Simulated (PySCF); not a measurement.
# C₅H₅B: core binding energies at several levels of theory, part 2 of 4

PySCF 2.14.0. Atoms count from 0. Earlier steps stand in the parts before.

## Step 5: Core-electron binding energies: PBE0, X2C

The job: settings as JSON, then the geometry in Å.

```
{"job": {"kind": "xps", "xc": "PBE0"}, "charge": 0, "multiplicity": 1}
C      3.463502    -0.607758     0.317257
C      2.486541     0.106695     0.166373
B      1.291068     1.024002    -0.023488
C     -0.118893     0.491083    -0.062828
C     -1.270512     0.081268    -0.096277
C     -2.630050    -0.415044    -0.140007
H      4.321284    -1.242728     0.450301
H      1.484217     2.212387    -0.145134
H     -2.825568    -0.890969    -1.114596
H     -3.365734     0.392666    -0.004346
H     -2.797630    -1.177353     0.637022
```

Level: delta-SCF UKS PBE0, pcX-2 on the ionised atom, pcseg-1 elsewhere, spin-free X2C.

Output:

```text
ground state, core basis on atom 0 (C), 140 functions
  cycle   1  E = -218.00492378  |g| = 3.96e-01
  cycle   2  E = -217.96827567  |g| = 5.40e-01
  cycle   3  E = -218.03664438  |g| = 2.18e-01
  cycle   4  E = -218.04893782  |g| = 3.00e-02
  cycle   5  E = -218.04916002  |g| = 1.28e-02
  cycle   6  E = -218.04919635  |g| = 5.95e-03
  cycle   7  E = -218.04920559  |g| = 7.71e-04
  cycle   8  E = -218.04920645  |g| = 2.07e-04
  E(ground) = -218.04904647 Eh
hole in C 1s of atom 0
  cycle   1  E = -206.81260784  |g| = 1.51e+00
  cycle   2  E = -202.88277258  |g| = 2.54e+00
  cycle   3  E = -206.83537457  |g| = 9.04e-01
  cycle   4  E = -207.26936928  |g| = 4.91e-01
  cycle   5  E = -207.33092472  |g| = 3.39e-01
  cycle   6  E = -207.38336658  |g| = 1.09e-01
  cycle   7  E = -207.38945049  |g| = 2.23e-02
  cycle   8  E = -207.38978946  |g| = 1.09e-02
  cycle   9  E = -207.38992503  |g| = 5.98e-03
  cycle  10  E = -207.38998359  |g| = 3.25e-03
  cycle  11  E = -207.39002876  |g| = 1.65e-03
  cycle  12  E = -207.39003990  |g| = 5.41e-04
  cycle  13  E = -207.39004022  |g| = 2.93e-04
  E(ion) = -207.38992881 Eh   <S^2> = 0.8104   hole on atom = 1.000   binding energy = 290.049 eV
ground state, core basis on atom 1 (C), 140 functions
  cycle   1  E = -218.04956317  |g| = 6.10e-02
  cycle   2  E = -218.04907101  |g| = 4.83e-02
  cycle   3  E = -218.04905400  |g| = 4.87e-02
  cycle   4  E = -218.04966890  |g| = 5.97e-03
  cycle   5  E = -218.04967784  |g| = 5.92e-04
  cycle   6  E = -218.04967888  |g| = 8.43e-05
  E(ground) = -218.04952591 Eh
hole in C 1s of atom 1
  cycle   1  E = -206.83133369  |g| = 1.51e+00
  cycle   2  E = -205.75640489  |g| = 1.94e+00
  cycle   3  E = -207.22214389  |g| = 5.59e-01
  cycle   4  E = -207.31286430  |g| = 3.77e-01
  cycle   5  E = -207.38472057  |g| = 1.29e-01
  cycle   6  E = -207.39349001  |g| = 3.36e-02
  cycle   7  E = -207.39426066  |g| = 1.19e-02
  cycle   8  E = -207.39445981  |g| = 8.76e-03
  cycle   9  E = -207.39464245  |g| = 5.77e-03
  cycle  10  E = -207.39477329  |g| = 2.47e-03
  cycle  11  E = -207.39478953  |g| = 8.44e-04
  cycle  12  E = -207.39478993  |g| = 3.34e-04
  E(ion) = -207.39467619 Eh   <S^2> = 0.8109   hole on atom = 1.000   binding energy = 289.933 eV
ground state, core basis on atom 2 (B), 140 functions
  cycle   1  E = -218.03933522  |g| = 4.66e-02
  cycle   2  E = -218.03929296  |g| = 1.97e-02
  cycle   3  E = -218.03924157  |g| = 2.44e-02
  cycle   4  E = -218.03938819  |g| = 5.10e-03
  cycle   5  E = -218.03939489  |g| = 4.81e-04
  E(ground) = -218.03933819 Eh
hole in B 1s of atom 2
  cycle   1  E = -210.41984703  |g| = 1.17e+00
  cycle   2  E = -209.38520970  |g| = 1.67e+00
  cycle   3  E = -210.63452933  |g| = 6.01e-01
  cycle   4  E = -210.79360376  |g| = 3.26e-01
  cycle   5  E = -210.84390837  |g| = 9.81e-02
  cycle   6  E = -210.84846021  |g| = 3.06e-02
  cycle   7  E = -210.84896386  |g| = 1.83e-02
  cycle   8  E = -210.84924325  |g| = 6.69e-03
  cycle   9  E = -210.84933036  |g| = 4.76e-03
  cycle  10  E = -210.84941191  |g| = 2.75e-03
  cycle  11  E = -210.84946509  |g| = 1.36e-03
  cycle  12  E = -210.84947024  |g| = 8.12e-04
  cycle  13  E = -210.84947188  |g| = 4.18e-04
  E(ion) = -210.84941693 Eh   <S^2> = 0.8307   hole on atom = 1.000   binding energy = 195.648 eV
ground state, core basis on atom 3 (C), 140 functions
  cycle   1  E = -218.04978112  |g| = 5.91e-02
  cycle   2  E = -218.04973713  |g| = 2.05e-02
  cycle   3  E = -218.04960588  |g| = 3.07e-02
  cycle   4  E = -218.04983064  |g| = 6.60e-03
  cycle   5  E = -218.04984292  |g| = 1.00e-03
  cycle   6  E = -218.04984258  |g| = 2.17e-04
  E(ground) = -218.04991900 Eh
hole in C 1s of atom 3
  cycle   1  E = -206.84049495  |g| = 1.52e+00
  cycle   2  E = -205.97358646  |g| = 1.88e+00
  cycle   3  E = -207.20753538  |g| = 6.50e-01
  cycle   4  E = -207.34195161  |g| = 3.62e-01
  cycle   5  E = -207.40441320  |g| = 1.28e-01
  cycle   6  E = -207.41199191  |g| = 4.09e-02
  cycle   7  E = -207.41294832  |g| = 1.07e-02
  cycle   8  E = -207.41306462  |g| = 4.98e-03
  cycle   9  E = -207.41313748  |g| = 2.70e-03
  cycle  10  E = -207.41317308  |g| = 1.38e-03
  cycle  11  E = -207.41317481  |g| = 3.43e-04
  E(ion) = -207.41324517 Eh   <S^2> = 0.7941   hole on atom = 1.000   binding energy = 289.439 eV
ground state, core basis on atom 4 (C), 140 functions
  cycle   1  E = -218.05020826  |g| = 6.27e-02
  cycle   2  E = -218.04959071  |g| = 5.50e-02
  cycle   3  E = -218.04980938  |g| = 4.63e-02
  cycle   4  E = -218.05034809  |g| = 7.12e-03
  cycle   5  E = -218.05036150  |g| = 5.14e-04
  cycle   6  E = -218.05036240  |g| = 1.01e-04
  E(ground) = -218.05049487 Eh
hole in C 1s of atom 4
  cycle   1  E = -206.80610523  |g| = 1.52e+00
  cycle   2  E = -204.64905266  |g| = 2.20e+00
  cycle   3  E = -207.09755962  |g| = 6.41e-01
  cycle   4  E = -207.34836241  |g| = 2.44e-01
  cycle   5  E = -207.34261042  |g| = 2.77e-01
  cycle   6  E = -207.38362439  |g| = 4.20e-02
  cycle   7  E = -207.38457295  |g| = 1.40e-02
  cycle   8  E = -207.38475792  |g| = 7.97e-03
  cycle   9  E = -207.38483860  |g| = 5.21e-03
  cycle  10  E = -207.38490507  |g| = 2.60e-03
  cycle  11  E = -207.38493762  |g| = 7.78e-04
  cycle  12  E = -207.38493946  |g| = 2.05e-04
  E(ion) = -207.38503218 Eh   <S^2> = 0.8141   hole on atom = 1.000   binding energy = 290.222 eV
ground state, core basis on atom 5 (C), 140 functions
  cycle   1  E = -218.04557160  |g| = 5.84e-02
  cycle   2  E = -218.04550683  |g| = 2.11e-02
  cycle   3  E = -218.04533231  |g| = 3.31e-02
  cycle   4  E = -218.04560797  |g| = 6.74e-03
  cycle   5  E = -218.04561927  |g| = 9.38e-04
  cycle   6  E = -218.04561996  |g| = 1.24e-04
  E(ground) = -218.04553685 Eh
hole in C 1s of atom 5
  cycle   1  E = -206.79054364  |g| = 1.51e+00
  cycle   2  E = -206.35165693  |g| = 1.61e+00
  cycle   3  E = -207.20209976  |g| = 5.21e-01
  cycle   4  E = -207.25453598  |g| = 4.07e-01
  cycle   5  E = -207.33711916  |g| = 6.46e-02
  cycle   6  E = -207.33828022  |g| = 4.56e-02
  cycle   7  E = -207.33937655  |g| = 6.68e-03
  cycle   8  E = -207.33940489  |g| = 1.69e-03
  cycle   9  E = -207.33940865  |g| = 7.61e-04
  cycle  10  E = -207.33941009  |g| = 4.76e-04
  E(ion) = -207.33930998 Eh   <S^2> = 0.7622   hole on atom = 1.000   binding energy = 291.331 eV
```

Wall time 35 s (1 thread of Arm Neoverse V1, shared host); peak memory 0.51 GiB.

Binding energies by hole, beside the orbital energy of the ground state; the difference holds orbital relaxation and, for a density functional, its self-interaction error:

| hole | stands for | environment | ΔSCF (eV) | −ε (eV) | ⟨S²⟩ |
| --- | --- | --- | --- | --- | --- |
| C1s on C0 | C0 | terminal alkyne carbon | 290.05 | 278.8 | 0.810 |
| C1s on C1 | C1 | alkyne carbon | 289.93 | 278.3 | 0.811 |
| B1s on B2 | B2 | boron bonded to 2 C, H | 195.65 | 185.3 | 0.831 |
| C1s on C3 | C3 | alkyne carbon | 289.44 | 278.0 | 0.794 |
| C1s on C4 | C4 | alkyne carbon | 290.22 | 279.0 | 0.814 |
| C1s on C5 | C5 | propargylic methyl carbon | 291.33 | 279.3 | 0.762 |

## Step 6: Core holes by ΔSCF: PBE, X2C

Same as in step 5 but for these lines:

```diff
@@ -1,2 +1,2 @@
-{"job": {"kind": "xps", "xc": "PBE0"}, "charge": 0, "multiplicity": 1}
+{"job": {"kind": "xps", "xc": "PBE"}, "charge": 0, "multiplicity": 1}
 C      3.463502    -0.607758     0.317257
```

Level: delta-SCF UKS PBE, pcX-2 on the ionised atom, pcseg-1 elsewhere, spin-free X2C.

Output:

```text
ground state, core basis on atom 0 (C), 140 functions
  cycle   1  E = -217.95222882  |g| = 5.29e-01
  cycle   2  E = -217.79195138  |g| = 8.98e-01
  cycle   3  E = -217.96743179  |g| = 4.88e-01
  cycle   4  E = -218.03263951  |g| = 4.70e-02
  cycle   5  E = -218.03306117  |g| = 3.20e-02
  cycle   6  E = -218.03326996  |g| = 1.94e-02
  cycle   7  E = -218.03337409  |g| = 2.82e-03
  cycle   8  E = -218.03337556  |g| = 7.42e-04
  cycle   9  E = -218.03337558  |g| = 1.41e-04
  E(ground) = -218.03314471 Eh
hole in C 1s of atom 0
  cycle   1  E = -206.81234780  |g| = 1.52e+00
  cycle   2  E = -201.77226711  |g| = 2.74e+00
  cycle   3  E = -203.71107929  |g| = 1.98e+00
  cycle   4  E = -207.32778833  |g| = 3.56e-01
  cycle   5  E = -207.10713246  |g| = 7.67e-01
  cycle   6  E = -207.37731727  |g| = 1.34e-01
  cycle   7  E = -207.38984218  |g| = 6.74e-02
  cycle   8  E = -207.39202583  |g| = 2.44e-02
  cycle   9  E = -207.39229470  |g| = 7.80e-03
  cycle  10  E = -207.39234649  |g| = 2.34e-03
  cycle  11  E = -207.39235050  |g| = 1.21e-03
  cycle  12  E = -207.39235285  |g| = 5.32e-04
  cycle  13  E = -207.39235301  |g| = 1.36e-04
  E(ion) = -207.39218500 Eh   <S^2> = 0.7856   hole on atom = 1.000   binding energy = 289.555 eV
ground state, core basis on atom 1 (C), 140 functions
  cycle   1  E = -218.03352403  |g| = 7.60e-02
  cycle   2  E = -218.03159545  |g| = 8.91e-02
  cycle   3  E = -218.03132765  |g| = 9.35e-02
  cycle   4  E = -218.03361398  |g| = 1.81e-02
  cycle   5  E = -218.03369732  |g| = 4.72e-03
  cycle   6  E = -218.03370237  |g| = 4.24e-04
  E(ground) = -218.03347834 Eh
hole in C 1s of atom 1
  cycle   1  E = -206.82904466  |g| = 1.52e+00
  cycle   2  E = -201.88084886  |g| = 2.78e+00
  cycle   3  E = -202.85750572  |g| = 2.19e+00
  cycle   4  E = -207.25639080  |g| = 4.81e-01
  cycle   5  E = -206.96833712  |g| = 9.39e-01
  cycle   6  E = -207.37552772  |g| = 1.58e-01
  cycle   7  E = -207.38921082  |g| = 1.02e-01
  cycle   8  E = -207.39392660  |g| = 5.31e-02
  cycle   9  E = -207.39538494  |g| = 6.47e-03
  cycle  10  E = -207.39541399  |g| = 3.81e-03
  cycle  11  E = -207.39542583  |g| = 1.33e-03
  cycle  12  E = -207.39542994  |g| = 5.80e-04
  cycle  13  E = -207.39543101  |g| = 1.78e-04
  E(ion) = -207.39526151 Eh   <S^2> = 0.7840   hole on atom = 1.000   binding energy = 289.481 eV
ground state, core basis on atom 2 (B), 140 functions
  cycle   1  E = -218.02386898  |g| = 5.74e-02
  cycle   2  E = -218.02354214  |g| = 3.76e-02
  cycle   3  E = -218.02275049  |g| = 6.51e-02
  cycle   4  E = -218.02390413  |g| = 1.27e-02
  cycle   5  E = -218.02394103  |g| = 3.88e-03
  cycle   6  E = -218.02394402  |g| = 6.36e-04
  cycle   7  E = -218.02394504  |g| = 9.86e-05
  E(ground) = -218.02385378 Eh
hole in B 1s of atom 2
  cycle   1  E = -210.42093318  |g| = 1.18e+00
  cycle   2  E = -208.41310300  |g| = 2.13e+00
  cycle   3  E = -210.44050704  |g| = 8.31e-01
  cycle   4  E = -210.68436915  |g| = 5.64e-01
  cycle   5  E = -210.81778661  |g| = 2.44e-01
  cycle   6  E = -210.83109227  |g| = 1.77e-01
  cycle   7  E = -210.85376530  |g| = 6.10e-02
  cycle   8  E = -210.85622447  |g| = 2.65e-02
  cycle   9  E = -210.85658556  |g| = 8.01e-03
  cycle  10  E = -210.85662488  |g| = 2.43e-03
  cycle  11  E = -210.85663176  |g| = 1.47e-03
  cycle  12  E = -210.85663331  |g| = 5.15e-04
  cycle  13  E = -210.85663434  |g| = 1.19e-04
  E(ion) = -210.85654573 Eh   <S^2> = 0.8035   hole on atom = 1.000   binding energy = 195.032 eV
ground state, core basis on atom 3 (C), 140 functions
  cycle   1  E = -218.03358702  |g| = 7.42e-02
  cycle   2  E = -218.03297015  |g| = 5.27e-02
  cycle   3  E = -218.03137374  |g| = 9.36e-02
  cycle   4  E = -218.03359165  |g| = 1.92e-02
  cycle   5  E = -218.03369306  |g| = 4.30e-03
  cycle   6  E = -218.03369778  |g| = 1.04e-03
  cycle   7  E = -218.03369672  |g| = 1.89e-04
  E(ground) = -218.03376917 Eh
hole in C 1s of atom 3
  cycle   1  E = -206.83704534  |g| = 1.53e+00
  cycle   2  E = -203.29714508  |g| = 2.63e+00
  cycle   3  E = -206.44195140  |g| = 1.18e+00
  cycle   4  E = -207.32944104  |g| = 4.19e-01
  cycle   5  E = -207.26603513  |g| = 5.32e-01
  cycle   6  E = -207.39226084  |g| = 1.86e-01
  cycle   7  E = -207.41133928  |g| = 3.96e-02
  cycle   8  E = -207.41221606  |g| = 6.99e-03
  cycle   9  E = -207.41225457  |g| = 2.89e-03
  cycle  10  E = -207.41226311  |g| = 1.27e-03
  cycle  11  E = -207.41226546  |g| = 8.60e-04
  cycle  12  E = -207.41226602  |g| = 1.35e-04
  E(ion) = -207.41232742 Eh   <S^2> = 0.7771   hole on atom = 1.000   binding energy = 289.024 eV
ground state, core basis on atom 4 (C), 140 functions
  cycle   1  E = -218.03379665  |g| = 7.82e-02
  cycle   2  E = -218.03121266  |g| = 1.02e-01
  cycle   3  E = -218.03199648  |g| = 8.67e-02
  cycle   4  E = -218.03392491  |g| = 1.95e-02
  cycle   5  E = -218.03403439  |g| = 2.21e-03
  cycle   6  E = -218.03403509  |g| = 5.13e-04
  cycle   7  E = -218.03403561  |g| = 2.69e-04
  E(ground) = -218.03418013 Eh
hole in C 1s of atom 4
  cycle   1  E = -206.80528025  |g| = 1.53e+00
  cycle   2  E = -201.14264321  |g| = 2.91e+00
  cycle   3  E = -200.08552485  |g| = 2.53e+00
  cycle   4  E = -207.19812407  |g| = 5.91e-01
  cycle   5  E = -206.72728025  |g| = 1.13e+00
  cycle   6  E = -207.37447975  |g| = 1.47e-01
  cycle   7  E = -207.36913409  |g| = 1.65e-01
  cycle   8  E = -207.38528663  |g| = 3.05e-02
  cycle   9  E = -207.38579832  |g| = 9.50e-03
  cycle  10  E = -207.38586942  |g| = 2.53e-03
  cycle  11  E = -207.38587742  |g| = 1.10e-03
  cycle  12  E = -207.38587911  |g| = 7.25e-04
  cycle  13  E = -207.38587995  |g| = 2.05e-04
  E(ion) = -207.38597493 Eh   <S^2> = 0.7859   hole on atom = 1.000   binding energy = 289.752 eV
ground state, core basis on atom 5 (C), 140 functions
  cycle   1  E = -218.02968916  |g| = 7.25e-02
  cycle   2  E = -218.02951927  |g| = 2.97e-02
  cycle   3  E = -218.02850177  |g| = 6.77e-02
  cycle   4  E = -218.02966933  |g| = 1.65e-02
  cycle   5  E = -218.02973828  |g| = 2.41e-03
  cycle   6  E = -218.02974084  |g| = 4.50e-04
  E(ground) = -218.02961902 Eh
hole in C 1s of atom 5
  cycle   1  E = -206.78623163  |g| = 1.52e+00
  cycle   2  E = -198.80325803  |g| = 3.37e+00
  cycle   3  E = -202.75864653  |g| = 2.25e+00
  cycle   4  E = -207.08105317  |g| = 6.68e-01
  cycle   5  E = -206.89792928  |g| = 8.67e-01
  cycle   6  E = -207.26754288  |g| = 3.44e-01
  cycle   7  E = -207.32312654  |g| = 1.66e-01
  cycle   8  E = -207.33745650  |g| = 3.58e-02
  cycle   9  E = -207.33799589  |g| = 1.67e-02
  cycle  10  E = -207.33816104  |g| = 2.17e-03
  cycle  11  E = -207.33816452  |g| = 8.46e-04
  cycle  12  E = -207.33816490  |g| = 1.75e-04
  E(ion) = -207.33802228 Eh   <S^2> = 0.7599   hole on atom = 1.000   binding energy = 290.933 eV
```

Wall time 20 s (1 thread of Arm Neoverse V1, shared host); peak memory 0.51 GiB.

Binding energies by hole, beside the orbital energy of the ground state; the difference holds orbital relaxation and, for a density functional, its self-interaction error:

| hole | stands for | environment | ΔSCF (eV) | −ε (eV) | ⟨S²⟩ |
| --- | --- | --- | --- | --- | --- |
| C1s on C0 | C0 | terminal alkyne carbon | 289.56 | 269.4 | 0.786 |
| C1s on C1 | C1 | alkyne carbon | 289.48 | 269.0 | 0.784 |
| B1s on B2 | B2 | boron bonded to 2 C, H | 195.03 | 177.5 | 0.804 |
| C1s on C3 | C3 | alkyne carbon | 289.02 | 268.8 | 0.777 |
| C1s on C4 | C4 | alkyne carbon | 289.75 | 269.7 | 0.786 |
| C1s on C5 | C5 | propargylic methyl carbon | 290.93 | 270.1 | 0.760 |

[end of part 2 of 4]
